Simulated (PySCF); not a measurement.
# CH5F2NSi: core binding energies at several levels of theory, part 3 of 3

PySCF 2.14.0. Atoms count from 0. Earlier steps stand in the parts before.

### Step 10. Core holes by ΔSCF: SCAN, non-relativistic

What the job is given:

```
{"job": {"kind": "xps", "x2c": false}, "charge": 0, "multiplicity": 1}
C      1.338615     0.336003    -0.369423
N      0.304455    -0.158162     0.510542
Si    -1.341708    -0.314089     0.133381
F     -2.153784    -0.320695     1.527343
F     -1.783177     0.962986    -0.751051
H      2.003889    -0.460108    -0.750508
H      1.967823     1.091235     0.130202
H      0.881696     0.831516    -1.238554
H      0.624102    -0.494305     1.411626
H     -1.794446    -1.499855    -0.624767
```

Method: delta-SCF UKS SCAN, pcX-2 on the ionised atom, pcseg-1 elsewhere, non-relativistic.

What it wrote:

```text
ground state, core basis on atom 0 (C), 130 functions
  cycle   1  E = -584.95219667  |g| = 7.45e-01
  cycle   2  E = -584.77677840  |g| = 1.26e+00
  cycle   3  E = -585.05029039  |g| = 7.83e-02
  cycle   4  E = -585.05103953  |g| = 4.77e-02
  cycle   5  E = -585.05151632  |g| = 9.42e-03
  cycle   6  E = -585.05153431  |g| = 3.45e-03
  cycle   7  E = -585.05153824  |g| = 7.12e-04
  cycle   8  E = -585.05153761  |g| = 9.61e-05
  E(ground) = -585.07873402 Eh
hole in C 1s of atom 0
  cycle   1  E = -573.77146513  |g| = 1.50e+00
  cycle   2  E = -573.15666811  |g| = 1.79e+00
  cycle   3  E = -574.27738378  |g| = 3.31e-01
  cycle   4  E = -574.30764578  |g| = 1.80e-01
  cycle   5  E = -574.31682824  |g| = 5.81e-02
  cycle   6  E = -574.31789130  |g| = 1.31e-02
  cycle   7  E = -574.31794720  |g| = 8.64e-03
  cycle   8  E = -574.31798161  |g| = 2.70e-03
  cycle   9  E = -574.31798880  |g| = 1.48e-03
  cycle  10  E = -574.31798877  |g| = 1.23e-03
  cycle  11  E = -574.31798966  |g| = 1.23e-04
  E(ion) = -574.34443086 Eh   <S^2> = 0.7703   hole on atom = 1.000   binding energy = 292.095 eV
ground state, core basis on atom 1 (N), 130 functions
  cycle   1  E = -585.06654183  |g| = 4.92e-02
  cycle   2  E = -585.06647739  |g| = 2.90e-02
  cycle   3  E = -585.06655936  |g| = 2.15e-02
  cycle   4  E = -585.06664934  |g| = 4.09e-03
  cycle   5  E = -585.06665178  |g| = 7.66e-04
  cycle   6  E = -585.06665171  |g| = 1.72e-04
  E(ground) = -585.09242068 Eh
hole in N 1s of atom 1
  cycle   1  E = -569.48509152  |g| = 1.86e+00
  cycle   2  E = -568.87409154  |g| = 2.06e+00
  cycle   3  E = -570.12916073  |g| = 4.07e-01
  cycle   4  E = -570.16279609  |g| = 2.49e-01
  cycle   5  E = -570.18172124  |g| = 5.32e-02
  cycle   6  E = -570.18266142  |g| = 7.32e-03
  cycle   7  E = -570.18268240  |g| = 3.48e-03
  cycle   8  E = -570.18268829  |g| = 1.33e-03
  cycle   9  E = -570.18268853  |g| = 8.26e-04
  cycle  10  E = -570.18268993  |g| = 3.45e-04
  E(ion) = -570.20801930 Eh   <S^2> = 0.7646   hole on atom = 1.000   binding energy = 405.025 eV
ground state, core basis on atom 2 (Si), 141 functions
  cycle   1  E = -585.11200233  |g| = 5.40e-02
  cycle   2  E = -585.11206999  |g| = 5.10e-02
  cycle   3  E = -585.11248992  |g| = 1.52e-02
  cycle   4  E = -585.11252148  |g| = 5.36e-03
  cycle   5  E = -585.11252665  |g| = 9.10e-04
  cycle   6  E = -585.11252674  |g| = 3.58e-04
  E(ground) = -585.09926986 Eh
hole in Si 1s of atom 2
  cycle   1  E = -516.28519966  |g| = 4.32e+00
  cycle   2  E = -516.34501389  |g| = 2.19e+00
  cycle   3  E = -516.82756999  |g| = 1.06e+00
  cycle   4  E = -517.25997673  |g| = 3.69e-01
  cycle   5  E = -517.29972841  |g| = 1.05e-01
  cycle   6  E = -517.30360095  |g| = 5.19e-02
  cycle   7  E = -517.30452968  |g| = 2.07e-02
  cycle   8  E = -517.30472251  |g| = 4.03e-03
  cycle   9  E = -517.30472923  |g| = 1.39e-03
  cycle  10  E = -517.30472938  |g| = 3.77e-04
  E(ion) = -517.30043278 Eh   <S^2> = 0.7521   hole on atom = 1.000   binding energy = 1844.900 eV
hole in Si 2p of atom 2
  cycle   1  E = -580.78688001  |g| = 1.23e+00
  cycle   2  E = -580.65144367  |g| = 1.16e+00
  cycle   3  E = -581.00670540  |g| = 4.60e-01
  cycle   4  E = -581.08467809  |g| = 1.03e-01
  cycle   5  E = -581.08773605  |g| = 3.31e-02
  cycle   6  E = -581.08813563  |g| = 1.67e-02
  cycle   7  E = -581.08823263  |g| = 7.51e-03
  cycle   8  E = -581.08825762  |g| = 1.85e-03
  cycle   9  E = -581.08825736  |g| = 2.93e-04
  E(ion) = -581.08728021 Eh   <S^2> = 0.7515   hole on atom = 1.003   binding energy = 109.172 eV
  2p3/2 = 109.032 eV   2p1/2 = 109.657 eV
ground state, core basis on atom 3 (F), 130 functions
  cycle   1  E = -585.09358056  |g| = 7.45e-02
  cycle   2  E = -585.09291535  |g| = 8.75e-02
  cycle   3  E = -585.09391067  |g| = 2.66e-02
  cycle   4  E = -585.09400556  |g| = 4.02e-03
  cycle   5  E = -585.09400967  |g| = 9.39e-04
  cycle   6  E = -585.09400876  |g| = 3.03e-04
  E(ground) = -585.12433331 Eh
hole in F 1s of atom 3
  cycle   1  E = -558.77124133  |g| = 2.57e+00
  cycle   2  E = -558.71439160  |g| = 2.12e+00
  cycle   3  E = -559.60673405  |g| = 3.68e-01
  cycle   4  E = -559.60901735  |g| = 3.12e-01
  cycle   5  E = -559.65374183  |g| = 3.66e-02
  cycle   6  E = -559.65420540  |g| = 2.14e-02
  cycle   7  E = -559.65436584  |g| = 6.14e-03
  cycle   8  E = -559.65437837  |g| = 2.01e-03
  cycle   9  E = -559.65438012  |g| = 5.51e-04
  cycle  10  E = -559.65438040  |g| = 1.32e-04
  E(ion) = -559.69143835 Eh   <S^2> = 0.7566   hole on atom = 1.000   binding energy = 692.064 eV
```

Wall time 23 s (1 thread of Arm Neoverse V1, shared host); peak memory 0.49 GiB.

Binding energies by hole, beside the orbital energy of the ground state; the difference holds orbital relaxation and, for a density functional, its self-interaction error:

```tsv
hole	stands for	environment	ΔSCF (eV; 2p as the shell's mean)	−ε (eV)	⟨S²⟩
C1s on C0	C0	methyl carbon bonded to N	292.10	274.6	0.770
N1s on N1	N1	nitrogen bonded to C, Si, H	405.03	385.9	0.765
Si1s on Si2	Si2	silicon bonded to 2 F, N, H	1844.90	1791.1	0.752
Si2p on Si2	Si2	silicon bonded to 2 F, N, H	109.24	97.9	0.752
F1s on F3	F3, F4	fluorine bonded to Si	692.06	665.9	0.757
```

Each hole run stands for the others of its class of like atoms.

With the spin-orbit splitting: Si2 2p3/2 109.03, 2p1/2 109.66 eV. The table gives each 2p level as the mean over the whole 2p shell (two parts 2p3/2, one part 2p1/2), which differs a little from the single hole in the log.

### Step 11. Summary of results

This closing draws on all 3 parts.

```
                                           quantity                 value
                                        point group                    C1
               rotational constants (main isotopes)  6.27, 2.90, 2.18 GHz
                   C1s binding energies, SCAN/pcX-2          C0 292.20 eV
                   N1s binding energies, SCAN/pcX-2          N1 405.23 eV
                  Si1s binding energies, SCAN/pcX-2        Si2 1849.25 eV
                  Si2p binding energies, SCAN/pcX-2         Si2 109.19 eV
                   F1s binding energies, SCAN/pcX-2          F3 692.70 eV
                  C1s binding energies, B3LYP/pcX-2          C0 292.27 eV
                  N1s binding energies, B3LYP/pcX-2          N1 405.15 eV
                 Si1s binding energies, B3LYP/pcX-2        Si2 1847.97 eV
                 Si2p binding energies, B3LYP/pcX-2         Si2 109.24 eV
                  F1s binding energies, B3LYP/pcX-2          F3 692.41 eV
                   C1s binding energies, PBE0/pcX-2          C0 291.70 eV
                   N1s binding energies, PBE0/pcX-2          N1 404.73 eV
                  Si1s binding energies, PBE0/pcX-2        Si2 1847.10 eV
                  Si2p binding energies, PBE0/pcX-2         Si2 108.88 eV
                   F1s binding energies, PBE0/pcX-2          F3 691.78 eV
                    C1s binding energies, PBE/pcX-2          C0 291.27 eV
                    N1s binding energies, PBE/pcX-2          N1 404.36 eV
                   Si1s binding energies, PBE/pcX-2        Si2 1845.71 eV
                   Si2p binding energies, PBE/pcX-2         Si2 108.36 eV
                    F1s binding energies, PBE/pcX-2          F3 691.47 eV
                     C1s binding energies, HF/pcX-2          C0 292.17 eV
                     N1s binding energies, HF/pcX-2          N1 404.84 eV
                    Si1s binding energies, HF/pcX-2        Si2 1850.67 eV
                    Si2p binding energies, HF/pcX-2         Si2 109.11 eV
                     F1s binding energies, HF/pcX-2          F3 692.00 eV
                   C1s binding energies, SCAN/pcX-1          C0 292.21 eV
                   N1s binding energies, SCAN/pcX-1          N1 405.26 eV
                  Si1s binding energies, SCAN/pcX-1        Si2 1849.54 eV
                  Si2p binding energies, SCAN/pcX-1         Si2 109.61 eV
                   F1s binding energies, SCAN/pcX-1          F3 692.91 eV
               C1s binding energies, SCAN/def2-TZVP          C0 292.58 eV
               N1s binding energies, SCAN/def2-TZVP          N1 405.79 eV
              Si1s binding energies, SCAN/def2-TZVP        Si2 1853.12 eV
              Si2p binding energies, SCAN/def2-TZVP         Si2 109.47 eV
               F1s binding energies, SCAN/def2-TZVP          F3 693.47 eV
 C1s binding energies, SCAN/pcX-2, non-relativistic          C0 292.10 eV
 N1s binding energies, SCAN/pcX-2, non-relativistic          N1 405.03 eV
Si1s binding energies, SCAN/pcX-2, non-relativistic        Si2 1844.90 eV
Si2p binding energies, SCAN/pcX-2, non-relativistic         Si2 109.24 eV
 F1s binding energies, SCAN/pcX-2, non-relativistic          F3 692.06 eV
```

**Reading.** Single values in the summary come from the first sound run of each kind (SCAN/pcX-2), which need not be the best level. The start of the PBE0/def2-SVP relaxation was shaken at random by about 0.01 Å, so part of the energy gained, and of the first lengths quoted, undoes that. Relaxing lowered the energy by 0.181 eV in 8 steps; the close pair that moved most is Si2–H9, from 1.430 to 1.478 Å.
